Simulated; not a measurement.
# BaCu: from a guess to a relaxed structure, part 2 of 2

Where does this trial cell of BaCu go when cell and atoms are let free?

DFT PBE, scalar-relativistic, plane waves, PAW. Earlier steps stand in the parts before.

### 4 Relaxation on the finer mesh

The end of the coarse run is the new start.

input.yaml reads:

```yaml
crystal:
  lattice:
    - [4.5130899352, 0.0, 0.0]
    - [0.0, 4.5130899352, 0.0]
    - [0.0, 0.0, 23.8]
  atoms:
    - { symbol: Ba, position: [0.5, 0.5, 0.2941176471] }
    - { symbol: Cu, position: [0.0, 0.0, 0.2941176471] }
  periodic: [true, true, false]
basis:
  ecutwfc: 420
kpoints:
  mp_grid: { grid: [12, 12, 1] }
hamiltonian:
  xc: pbe
scf:
  occupations: { method: gaussian, width: 0.1 }
output:
  forces: true
  stress: true
  eigenvalues: true
  write_density: true
  write_potential: true
  elf: true
  volumetric_format: npy
relax:
  adjacent_minimum: "off"
  f_tol: 0.01
  max_steps: 80
  cell: { stress_2d_tol: 0.02 }
```

On the command line:

```
> dft run input.yaml --threads 1 --pin off --max-ram 2048MiB --backend cpu --events-out ev --progress --plain --runs-dir out
```

The program printed:

```text
Warning: RAYON_NUM_THREADS=1 ignored (pool sized by the plan → 1); use --threads N
Engine: dft, x86_64-unknown-linux-gnu
Pseudopotentials: kind: paw
Pseudopotential: Ba, paw, valence charge 10, recommended cutoff 420 eV (normal), Ba.paw
Pseudopotential: Cu, paw, valence charge 19, recommended cutoff 420 eV (normal), Cu.paw
Functional definition: PBE
  parameter kappa = 0.804
  parameter beta = 0.06672455060314922
  exchange = pbe_x(kappa = kappa, mu = beta*pi^2/3)
  correlation = pbe_c(beta = beta)
Crystal: 2 atoms, lattice volume = 484.758 Å³
Basis set: ecut = 420 eV, 9511 PW (Γ), exchange–correlation on 64×64×320 points (8 copies of the dense FFT grid, shifted against one another)
Bands: 19, of which v1, the nominal top of the filled ones, is band 15 counted from 1 (14 counted from 0)
Symmetry: 16 space group operations
Space group: P4/mmm (ITA 123), of the structure as read, at distance tolerance 7.9e-5 Å
k-points: 28 of 144
Non-local potential: Ba, projectors of the file, l = 0: 3, l = 1: 2, l = 2: 2, l = 3: 2
Non-local potential: Cu, projectors of the file, l = 0: 3, l = 1: 2, l = 2: 3, l = 3: 1
PAW form: soft (Blöchl's): semilocal exchange-correlation on the pseudo side does not see the compensation charge
PAW one-centre angular grid: Ba, 194 points (default); XC on 64 Gauss nodes
PAW one-centre angular grid: Cu, 590 points (default); XC on 64 Gauss nodes
Initial density: superposition of atomic densities (neutral atoms: chi_scale 0, normalization atom), corrected by the library's trained network
Initial wavefunctions: pseudopotential atomic-orbital guess
Functional: x = pbe(κ = 0.804, μ = 0.2195149727645171), c = pbe(β = 0.06672455060314922)
SCF iter   1: F=—  HF=-12573.468046 eV  |F-HF|=—  |Δ(HF+E_count)|=         —  Δρ=6.99e-4  dr2=8.18e-3  ethr=1.77e-3  ⟨swp⟩=14.2  Hψ=4639  notcnv=0
preconditioner: auto → LDOS  [metal: Δε(μ)=0.021 eV  Ē_g=7.509 eV  σ=0.100 eV  W_gap=0.12  n_scr=40 (ndim 8)  ℏωp=7.4 eV  f_vac=0.779  D(μ)=4.70/eV (n_scr^D=10)  β→1.0]
SCF iter   2: F=—  HF=-12573.470783 eV  |F-HF|=—  |Δ(HF+E_count)|=   2.74e-3  Δρ=4.30e-4  dr2=1.58e-3  ethr=2.82e-5  ⟨swp⟩=3.3  Hψ=1479  notcnv=0  defer=5
SCF iter   3: F=—  HF=-12573.471657 eV  |F-HF|=—  |Δ(HF+E_count)|=   8.75e-4  Δρ=8.12e-4  dr2=2.76e-3  ethr=5.44e-6  ⟨swp⟩=2.7  Hψ=925  notcnv=0  defer=5
SCF iter   4: F=—  HF=-12573.471929 eV  |F-HF|=—  |Δ(HF+E_count)|=   2.71e-4  Δρ=1.05e-3  dr2=3.77e-3  ethr=5.44e-6  ⟨swp⟩=2.2  Hψ=940  notcnv=0  defer=5
SCF iter   5: F=—  HF=-12573.471357 eV  |F-HF|=—  |Δ(HF+E_count)|=   5.72e-4  Δρ=1.77e-4  dr2=1.65e-4  ethr=5.44e-6  ⟨swp⟩=2.6  Hψ=760  notcnv=0  defer=5
SCF iter   6: F=—  HF=-12573.471414 eV  |F-HF|=—  |Δ(HF+E_count)|=   5.73e-5  Δρ=1.25e-4  dr2=6.95e-5  ethr=5.68e-7  ⟨swp⟩=2.4  Hψ=881  notcnv=0  defer=5
SCF iter   7: F=—  HF=-12573.471443 eV  |F-HF|=—  |Δ(HF+E_count)|=   2.92e-5  Δρ=1.24e-5  dr2=1.49e-6  ethr=2.40e-7  ⟨swp⟩=2.2  Hψ=774  notcnv=0  defer=5
SCF iter   8: F=—  HF=-12573.471444 eV  |F-HF|=—  |Δ(HF+E_count)|=   1.25e-6  Δρ=1.06e-5  dr2=6.31e-7  ethr=5.15e-9  ⟨swp⟩=3.1  Hψ=1081  notcnv=0  defer=5
SCF iter   9: F=-12573.471444 eV  HF=-12573.471444 eV  |F-HF|=1.50e-8  |Δ(HF+E_count)|=   9.31e-8  Δρ=2.80e-6  dr2=5.63e-8  ethr=3.45e-10  ⟨swp⟩=16.2  Hψ=5857  notcnv=0
SCF 1 converged in 9 iterations: F = -12573.471444 eV  dr2 = 5.63e-8
relax step   1: F+E_penalty+E_count = -12573.47144443 eV  Δ(F+E_penalty+E_count) = +0.000e0 eV  max|allowed force component| = 1.262e-29 eV/Å  Δτ_max = 0.0000 Å  P = -0.039 N/m  Ω = 484.758 Å³  fix = [c, alpha, beta]  reactions: c +0.000 N/m  (9 SCF iters, dr2 threshold 1.00e-7 eV, accepted)
Crystal: 2 atoms, lattice volume = 484.273 Å³
Basis set: ecut = 420 eV, 9495 PW (Γ), exchange–correlation on 64×64×320 points (8 copies of the dense FFT grid, shifted against one another)
Initial density: handed on by an earlier stage of this run
Initial wavefunctions: those handed on with the density
iter 1 solved again at ethr=7.37e-8 eV; its pass at ethr=3.10e-3 eV (dr2=2.14e-5 eV) is discarded
SCF iter   1: F=—  HF=-12573.471465 eV  |F-HF|=—  |Δ(HF+E_count)|=         —  Δρ=7.18e-5  dr2=2.01e-5  ethr=7.37e-8  ⟨swp⟩=3.0  Hψ=3880  notcnv=0
preconditioner: auto → LDOS  [metal: Δε(μ)=0.036 eV  Ē_g=7.454 eV  σ=0.100 eV  W_gap=0.20  n_scr=40 (ndim 8)  ℏωp=7.4 eV  f_vac=0.783  D(μ)=5.21/eV (n_scr^D=14)  β→1.0]
SCF iter   2: F=—  HF=-12573.471524 eV  |F-HF|=—  |Δ(HF+E_count)|=   5.91e-5  Δρ=3.20e-4  dr2=3.39e-4  ethr=6.93e-8  ⟨swp⟩=2.7  Hψ=1004  notcnv=0
SCF iter   3: F=—  HF=-12573.471467 eV  |F-HF|=—  |Δ(HF+E_count)|=   5.77e-5  Δρ=1.78e-5  dr2=1.05e-6  ethr=6.93e-8  ⟨swp⟩=2.5  Hψ=964  notcnv=0
SCF iter   4: F=—  HF=-12573.471495 eV  |F-HF|=—  |Δ(HF+E_count)|=   2.79e-5  Δρ=3.95e-6  dr2=1.08e-7  ethr=3.61e-9  ⟨swp⟩=3.1  Hψ=1059  notcnv=0
SCF iter   5: F=—  HF=-12573.471495 eV  |F-HF|=—  |Δ(HF+E_count)|=   4.61e-8  Δρ=1.80e-6  dr2=2.11e-8  ethr=3.72e-10  ⟨swp⟩=2.3  Hψ=821  notcnv=0
SCF iter   6: F=-12573.471495 eV  HF=-12573.471495 eV  |F-HF|=6.15e-10  |Δ(HF+E_count)|=   6.45e-9  Δρ=6.41e-7  dr2=2.93e-9  ethr=1.31e-11  ⟨swp⟩=10.1  Hψ=4643  notcnv=0
SCF 2 converged in 6 iterations: F = -12573.471495 eV  dr2 = 2.93e-9
relax step   2: F+E_penalty+E_count = -12573.47149457 eV  Δ(F+E_penalty+E_count) = -5.015e-5 eV  max|allowed force component| = 7.889e-31 eV/Å  Δτ_max = 0.0000 Å  P = -0.030 N/m  Ω = 484.273 Å³  energy of the carried Pulay correction = +6.204e-6 eV  fix = [c, alpha, beta]  reactions: c +0.000 N/m  (6 SCF iters, dr2 threshold 3.80e-9 eV, accepted)
Crystal: 2 atoms, lattice volume = 482.622 Å³
Basis set: ecut = 420 eV, 9479 PW (Γ), exchange–correlation on 64×64×320 points (8 copies of the dense FFT grid, shifted against one another)
iter 1 solved again at ethr=7.92e-7 eV; its pass at ethr=3.10e-3 eV (dr2=2.30e-4 eV) is discarded
SCF iter   1: F=—  HF=-12573.471580 eV  |F-HF|=—  |Δ(HF+E_count)|=         —  Δρ=2.38e-4  dr2=2.18e-4  ethr=7.92e-7  ⟨swp⟩=3.1  Hψ=3917  notcnv=0
preconditioner: auto → LDOS  [metal: Δε(μ)=0.043 eV  Ē_g=7.458 eV  σ=0.100 eV  W_gap=0.24  n_scr=40 (ndim 8)  ℏωp=7.4 eV  f_vac=0.783  D(μ)=5.20/eV (n_scr^D=14)  β→1.0]
SCF iter   2: F=—  HF=-12573.472185 eV  |F-HF|=—  |Δ(HF+E_count)|=   6.05e-4  Δρ=1.05e-3  dr2=3.66e-3  ethr=7.52e-7  ⟨swp⟩=2.7  Hψ=987  notcnv=0  recentre
SCF iter   3: F=—  HF=-12573.471553 eV  |F-HF|=—  |Δ(HF+E_count)|=   6.32e-4  Δρ=6.14e-5  dr2=1.59e-5  ethr=7.52e-7  ⟨swp⟩=2.5  Hψ=972  notcnv=0
SCF iter   4: F=—  HF=-12573.471548 eV  |F-HF|=—  |Δ(HF+E_count)|=   4.60e-6  Δρ=1.45e-5  dr2=1.47e-6  ethr=5.47e-8  ⟨swp⟩=3.1  Hψ=963  notcnv=0
SCF iter   5: F=—  HF=-12573.471581 eV  |F-HF|=—  |Δ(HF+E_count)|=   3.29e-5  Δρ=7.69e-6  dr2=2.52e-7  ethr=5.08e-9  ⟨swp⟩=2.6  Hψ=860  notcnv=0
SCF iter   6: F=—  HF=-12573.471581 eV  |F-HF|=—  |Δ(HF+E_count)|=   8.14e-8  Δρ=1.58e-6  dr2=1.96e-8  ethr=8.68e-10  ⟨swp⟩=2.4  Hψ=835  notcnv=0
SCF iter   7: F=-12573.471581 eV  HF=-12573.471581 eV  |F-HF|=4.29e-10  |Δ(HF+E_count)|=   1.14e-8  Δρ=3.75e-7  dr2=2.09e-9  ethr=7.84e-12  ⟨swp⟩=10.4  Hψ=4957  notcnv=0
SCF 3 converged in 7 iterations: F = -12573.471581 eV  dr2 = 2.09e-9
relax step   3: F+E_penalty+E_count = -12573.47158115 eV  Δ(F+E_penalty+E_count) = -8.657e-5 eV  max|allowed force component| = 3.611e-25 eV/Å  Δτ_max = 0.0000 Å  P = -0.000 N/m  Ω = 482.622 Å³  energy of the carried Pulay correction = +2.735e-5 eV  fix = [c, alpha, beta]  reactions: c +0.000 N/m  (7 SCF iters, dr2 threshold 2.27e-9 eV, accepted)
Initial wavefunctions: pseudopotential atomic-orbital guess (no wavefunctions were taken with the density)
iter 1 solved again at ethr=3.66e-6 eV; its pass at ethr=3.10e-3 eV (dr2=1.06e-3 eV) is discarded
SCF iter   1: F=—  HF=-12573.471521 eV  |F-HF|=—  |Δ(HF+E_count)|=         —  Δρ=3.18e-6  dr2=2.40e-8  ethr=3.66e-6  ⟨swp⟩=4.4  Hψ=6341  notcnv=0
eigensolver tolerance schedule: the retry pair's looser diagonalisation over-reported the residual by 44225.45 of it (diagonalisation noise at an unbounded share of the residual, at the tolerance the schedule requests for it); recorded, not acted on — ethr = c·dr2/N_el stays at c = 1.0e-1
preconditioner: auto → LDOS  [metal: Δε(μ)=0.043 eV  Ē_g=7.472 eV  σ=0.100 eV  W_gap=0.24  n_scr=40 (ndim 8)  ℏωp=7.4 eV  f_vac=0.783  D(μ)=5.19/eV (n_scr^D=14)  β→1.0]
SCF iter   2: F=—  HF=-12573.471555 eV  |F-HF|=—  |Δ(HF+E_count)|=   3.39e-5  Δρ=1.17e-5  dr2=4.85e-7  ethr=8.28e-11  ⟨swp⟩=6.0  Hψ=2190  notcnv=0
SCF iter   3: F=—  HF=-12573.471555 eV  |F-HF|=—  |Δ(HF+E_count)|=   7.93e-8  Δρ=3.42e-6  dr2=3.64e-8  ethr=8.28e-11  ⟨swp⟩=2.8  Hψ=980  notcnv=0
SCF iter   4: F=—  HF=-12573.471555 eV  |F-HF|=—  |Δ(HF+E_count)|=   1.27e-9  Δρ=1.42e-6  dr2=9.78e-9  ethr=8.28e-11  ⟨swp⟩=3.6  Hψ=1083  notcnv=0
SCF iter   5: F=—  HF=-12573.471555 eV  |F-HF|=—  |Δ(HF+E_count)|=   1.53e-9  Δρ=2.66e-7  dr2=5.67e-10  ethr=3.37e-11  ⟨swp⟩=2.3  Hψ=825  notcnv=0
SCF iter   6: F=—  HF=-12573.471555 eV  |F-HF|=—  |Δ(HF+E_count)|=  3.71e-10  Δρ=2.07e-7  dr2=3.16e-10  ethr=1.95e-12  ⟨swp⟩=2.1  Hψ=915  notcnv=0
SCF iter   7: F=—  HF=-12573.471555 eV  |F-HF|=—  |Δ(HF+E_count)|=  3.64e-11  Δρ=5.23e-8  dr2=9.25e-12  ethr=1.09e-12  ⟨swp⟩=2.1  Hψ=784  notcnv=0
SCF iter   8: F=—  HF=-12573.471555 eV  |F-HF|=—  |Δ(HF+E_count)|=  1.38e-10  Δρ=2.58e-8  dr2=3.27e-12  ethr=1.00e-12  ⟨swp⟩=10.5  Hψ=3555  notcnv=0
SCF iter   9: F=-12573.471555 eV  HF=-12573.471555 eV  |F-HF|=1.64e-11  |Δ(HF+E_count)|=  1.82e-11  Δρ=8.58e-9  dr2=2.91e-13  ethr=1.00e-12  ⟨swp⟩=6.1  Hψ=2357  notcnv=0
SCF 4 converged in 9 iterations: F = -12573.471555 eV  dr2 = 2.91e-13
relax step   4: F+E_penalty+E_count = -12573.47155509 eV  Δ(F+E_penalty+E_count) = +2.605e-5 eV  max|allowed force component| = 3.611e-25 eV/Å  Δτ_max = 0.0000 Å  P = +0.000 N/m  Ω = 482.622 Å³  fix = [c, alpha, beta]  reactions: c +0.000 N/m  stress off target by 1.20e-4 N/m on what of the cell is left free  SCF on the basis re-selected at this cell (its energy is not comparable with the rows above)  (9 SCF iters)
basis re-selected at this cell: Δ(F+E_penalty+E_count) = +2.605e-5 eV, ΔP = +0.000 N/m vs the last step (what re-selecting the basis moved, of the pressure what is left beyond the Pulay correction that the steps carried, after the strain that the cell walked since its last selection, with what the two solves' SCF thresholds leave and, on support functions, any second-order correction that the steps lacked; it is no measure of the basis error at this ecutwfc). This SCF's stress stands 1.20e-4 N/m from its target on what of the cell is left free (relax.cell.stress_2d_tol is 2.00e-2 N/m) and its largest allowed force component is 3.61e-25 eV/Å (relax.f_tol is 1.00e-2 eV/Å): within both
SCF converged after 9 iterations
Free energy (F): -12573.471555 eV
Harris-Foulkes:  -12573.471555 eV  (|F-HF|=1.64e-11)
Internal energy: -12573.445583 eV  (E = F + TS)
E sigma→0 (E₀):  -12573.458569 eV
Entropy (-TS):   -0.025972 eV (-12.986 meV/atom)
Fermi energy:    -2.299511 eV
--- Per-component energies (eV) ---
  E_band       = -887.571996
  E_kinetic    = 468.094761
  E_local      = -26238.776627  (includes V_loc(G=0)·N_el)
  E_nonlocal   = 450.154498
  E_hartree    = 12587.314800
  E_xc         = -254.463478
  E_vxc        = -246.801197  (∫ρ·V_xc dr)
  E_paw        = -6892.553327  (= ΣΔE_a)
  E_vpaw       = -494.873320  (= ΣTr[D̂ρ^β])
  E_aug_tail   = 0.000279  (compensation charges beyond the density's cutoff)
  E_ewald      = 7306.783511
  E_smearing   = -0.025972  (= −TS)
  E_closure    = 0.000000  (closes the sum)
  Σ components = -12573.471555   (vs F -12573.471555, Δ=0.00e0)
--- Forces (eV/Å), atoms counted from 1 ---
  atom   1  Ba    -0.00000000    -0.00000000     0.00000000
  atom   2  Cu    -0.00000000     0.00000000     0.00000000
  max |Σ_I F_I| component: 9.86e-25 eV/Å
--- 2D stress c σ (N/m, compression-positive) ---
        0.000120      -0.000000       0.000000
       -0.000000       0.000120       0.000000
        0.000000       0.000000       0.000000
  P = ½ c Tr σ = 0.0001 N/m
--- Band table (eV; the first three rows and the last of 28) ---
  k-point 0: bands = ["-114.7795", "-72.2125", "-72.2125", "-72.0726", "-31.3799", "-16.7448", "-16.4173", "-16.4173", "-6.1451", "-5.3883", "-5.2792", "-4.9361", "-4.9361", "-4.8615", "-2.1310", "-1.5658 (-1.5659°)", "-1.2798 (-1.2797°)", "0.0460", "0.1406"]
  k-point 1: bands = ["-114.7795", "-72.2125", "-72.2125", "-72.0726", "-31.3790", "-16.7432", "-16.4369", "-16.4163", "-6.0634", "-5.3680", "-5.2636", "-4.9374", "-4.9345", "-4.8583", "-2.1389", "-1.5298 (-1.5298°)", "-1.3067 (-1.3067°)", "0.0182", "0.1850"]
  k-point 2: bands = ["-114.7795", "-72.2125", "-72.2125", "-72.0726", "-31.3765", "-16.7388", "-16.4899", "-16.4137", "-5.8279", "-5.3125", "-5.2191", "-4.9407", "-4.9303", "-4.8491", "-2.1698", "-1.4495 (-1.4495°)", "-1.4190 (-1.4191°)", "-0.0485", "0.0153"]
  k-point 27: bands = ["-114.7795", "-72.2125", "-72.2125", "-72.0726", "-31.3542", "-16.6964", "-16.6360", "-16.6360", "-5.3139", "-5.1695", "-5.0357", "-5.0357", "-4.9837", "-4.7106", "-0.9363", "-0.9363", "-0.6402", "-0.6402", "-0.2421"]
  ° read free of the cell's end (the report's vacuum.weakly_bound_levels)
--- Relaxed structure (3 steps of the walk, 3 accepted, 1 SCFs on fresh bases) ---
  F+E_penalty+E_count = -12573.47155509 eV   max|allowed force component| = 3.611e-25 eV/Å   (the final SCF, on the basis selected at the relaxed cell)
  cell:  # Å, volume = 482.6223 Å³
    - [4.503137384086626, 2.766174061692053e-35, 0.0]
    - [2.766174061692053e-35, 4.503137384086626, 0.0]
    - [0.0, 0.0, 23.8]
  atoms:
    - { symbol: Ba, position: [0.49999999999999994, 0.49999999999999994, 0.2941176471] }
    - { symbol: Cu, position: [-2.500447780538619e-37, -8.334825961003435e-38, 0.2941176471] }
```

Wall time 57 s (1 thread of AMD EPYC 7R13 (Zen 3), shared host); peak memory 0.76 GiB.

Relaxation path:

| step | energy from step 1 (eV/cell) | largest force component (eV/Å) | area (Å²) |
| --- | --- | --- | --- |
| 1 | 0.0000 | 0.0000 | 20.368 |
| 2 | -0.0001 | 0.0000 | 20.348 |
| 3 | -0.0001 | 0.0000 | 20.278 |
| 4 | -0.0001 | 0.0000 | 20.278 |

Step 1 is the start. The plane-wave basis is chosen anew at step 4, where the geometry repeats and the energy can jump.

```csv
,before,after
a (Å),4.513,4.503
b (Å),4.513,4.503
γ (°),90.0,90.0
area (Å²/atom),10.18,10.14
thickness between outermost nuclei (Å),0.00,0.00
shortest distance (Å),3.191,3.184
layer group,p4/mmm (No. 61),p4/mmm (No. 61)
```

Density in a lattice plane of the grid's cell (edges 4.50 and 4.50 Å, at 0.294 of the third edge), which holds Ba and Cu.

Values in e/Å³, 12 rows by 12 columns:
```
19.64  6.83  0.91  0.21  0.10  0.07  0.06  0.07  0.10  0.21  0.91  6.83
 1.67  0.91  0.31  0.16  0.12  0.12  0.13  0.12  0.12  0.16  0.31  0.91
 0.25  0.21  0.16  0.15  0.24  0.41  0.50  0.41  0.24  0.15  0.16  0.21
 0.11  0.10  0.12  0.24  0.64  1.13  1.27  1.13  0.64  0.24  0.12  0.10
 0.07  0.07  0.12  0.41  1.13  1.21  0.87  1.21  1.13  0.41  0.12  0.07
 0.06  0.06  0.13  0.50  1.27  0.87  0.29  0.87  1.27  0.50  0.13  0.06
 0.07  0.07  0.12  0.41  1.13  1.21  0.87  1.21  1.13  0.41  0.12  0.07
 0.11  0.10  0.12  0.24  0.64  1.13  1.27  1.13  0.64  0.24  0.12  0.10
 0.25  0.21  0.16  0.15  0.24  0.41  0.50  0.41  0.24  0.15  0.16  0.21
 1.67  0.91  0.31  0.16  0.12  0.12  0.13  0.12  0.12  0.16  0.31  0.91
19.64  6.83  0.91  0.21  0.10  0.07  0.06  0.07  0.10  0.21  0.91  6.83
69.87 19.64  1.67  0.25  0.11  0.07  0.06  0.07  0.11  0.25  1.67 19.64
```
Columns run along the first of these edges and rows up along the second, over one cell in 12 and 12 even steps from the bottom left corner. Atoms in the plane (fractional): Ba at (0.50, 0.50), Cu at (1.00, 1.00).

ELF in the same plane.

Ten even steps from ' ' (0.01) to '@' (0.93):
```
%%##==::::::::------::......::------::::::::==##
====::::::::::--::::..........::::--::::::::::==
::::::::::::::::..................::::::::::::::
::::::::::::::....::----------::....::::::::::::
::::::::::....::--++**######**++--::....::::::::
------::....::==**%%%%@@@@@@%%%%**==::....::----
----::....::==**%%@@@@%%%%%%@@@@%%**==::....::--
--::......--**%%@@%%##++==++##%%@@%%**--......::
::::......==##%%@@##--      --##@@%%##==......::
::........==##@@@@**::      ::**@@@@##==........
::::......==##%%@@##--      --##@@%%##==......::
--::......--**%%@@%%##++==++##%%@@%%**--......::
----::....::==**%%@@@@%%%%%%@@@@%%**==::....::--
------::....::==**%%%%@@@@@@%%%%**==::....::----
::::::::::....::--++**######**++--::....::::::::
::::::::::::::....::----------::....::::::::::::
::::::::::::::::..................::::::::::::::
====::::::::::--::::..........::::--::::::::::==
%%##==::::::::------::......::------::::::::==##
@@@@++--::::::------::::::::::------::::::--++@@
```
Columns run along the first of these edges and rows up along the second, over one cell in 24 and 20 even steps from the bottom left corner. Atoms in the plane (fractional): Ba at (0.50, 0.50), Cu at (1.00, 1.00).

Both are smooth fields of the valence electrons: close to the nuclei they are not physical.

### 5 Variant: xc revpbe, lower_state_search off

input.yaml reads:

```yaml
crystal:
  lattice:
    - [4.5031373841, 0.0, 0.0]
    - [0.0, 4.5031373841, 0.0]
    - [0.0, 0.0, 23.8]
  atoms:
    - { symbol: Ba, position: [0.5, 0.5, 0.2941176471] }
    - { symbol: Cu, position: [0.0, 0.0, 0.2941176471] }
  periodic: [true, true, false]
basis:
  ecutwfc: 420
kpoints:
  mp_grid: { grid: [12, 12, 1] }
hamiltonian:
  xc: revpbe
scf:
  occupations: { method: gaussian, width: 0.1 }
  lower_state_search: "off"
output:
  forces: true
  eigenvalues: true
  stress: true
```

On the command line:

```
> dft run input.yaml --threads 1 --pin off --max-ram 2048MiB --backend cpu --events-out ev --progress --plain --runs-dir out
```

The program printed, cut to the lines that bear on the results:

```text
Warning: RAYON_NUM_THREADS=1 ignored (pool sized by the plan → 1); use --threads N
[...]
[... 3 set-up lines as earlier in the session ...]
Functional definition: revPBE
[...]
Crystal: 2 atoms, lattice volume = 482.622 Å³
Basis set: ecut = 420 eV, 9479 PW (Γ), exchange–correlation on 64×64×320 points (8 copies of the dense FFT grid, shifted against one another)
Bands: 19, of which v1, the nominal top of the filled ones, is band 15 counted from 1 (14 counted from 0)
[... 1 set-up line as earlier in the session ...]
Space group: P4/mmm (ITA 123), of the structure as read, at distance tolerance 7.8e-5 Å
k-points: 28 of 144
[...]
SCF iter   1: F=—  HF=-12584.218642 eV  |F-HF|=—  |Δ(HF+E_count)|=         —  Δρ=1.22e-3  dr2=1.48e-2  ethr=1.77e-3  ⟨swp⟩=14.6  Hψ=4729  notcnv=0
[...]
SCF iter   9: F=-12584.221181 eV  HF=-12584.221181 eV  |F-HF|=1.45e-8  |Δ(HF+E_count)|=   2.57e-7  Δρ=3.72e-6  dr2=7.80e-8  ethr=3.45e-10  ⟨swp⟩=9.7  Hψ=3700  notcnv=0
[...]
SCF converged after 9 iterations
Free energy (F): -12584.221181 eV
[...]
E sigma→0 (E₀):  -12584.208295 eV
Entropy (-TS):   -0.025772 eV (-12.886 meV/atom)
Fermi energy:    -2.162861 eV
[...]
--- Forces (eV/Å), atoms counted from 1 ---
  atom   1  Ba     0.00000000     0.00000000     0.00000000
  atom   2  Cu    -0.00000000     0.00000000     0.00000000
[...]
--- 2D stress c σ (N/m, compression-positive) ---
        0.389785       0.000000       0.000000
        0.000000       0.389785       0.000000
        0.000000       0.000000       0.000000
  P = ½ c Tr σ = 0.3898 N/m
--- Band table (eV; the first three rows and the last of 28) ---
[... band rows left out ...]
[...]
  ° read free of the cell's end (the report's vacuum.weakly_bound_levels)
```

It took 15 s on 1 thread of AMD EPYC 7R13 (Zen 3), shared host; peak memory 0.73 GiB.

| run | ending | energy change | gap (eV) | force (eV/Å) | cycles | time |
| --- | --- | --- | --- | --- | --- | --- |
| step 4 | converged | - | 0.00 | 0.00 | - | 57 s |
| variant | converged | not comparable | 0.00 | 0.00 | 9 | 15 s |


### 6 What came out

What follows sums up all 2 parts. Changes of volume or cell count from the first structure of part 1.

```
                              quantity                                value
symmetry at the end (tolerance 0.05 Å)          layer group p4/mmm (No. 61)
                          relaxed cell  a = 4.503 Å, b = 4.503 Å, γ = 90.0°
                                  area                        10.14 Å²/atom
    thickness between outermost nuclei                               0.00 Å
              energy over the elements                        +0.63 eV/atom
                       gap on the mesh                         none (metal)
```

The layer group p4/mmm (No. 61) is kept, and the area per atom grows by 8.4 % from the first guess. The formation energy is positive, so the separate elements lie lower. No finished test with a distortion of lower symmetry is shown, so the end may be a saddle point. The last relaxation has no spin, and with this many d or unpaired electrons a magnetic state may lie lower.
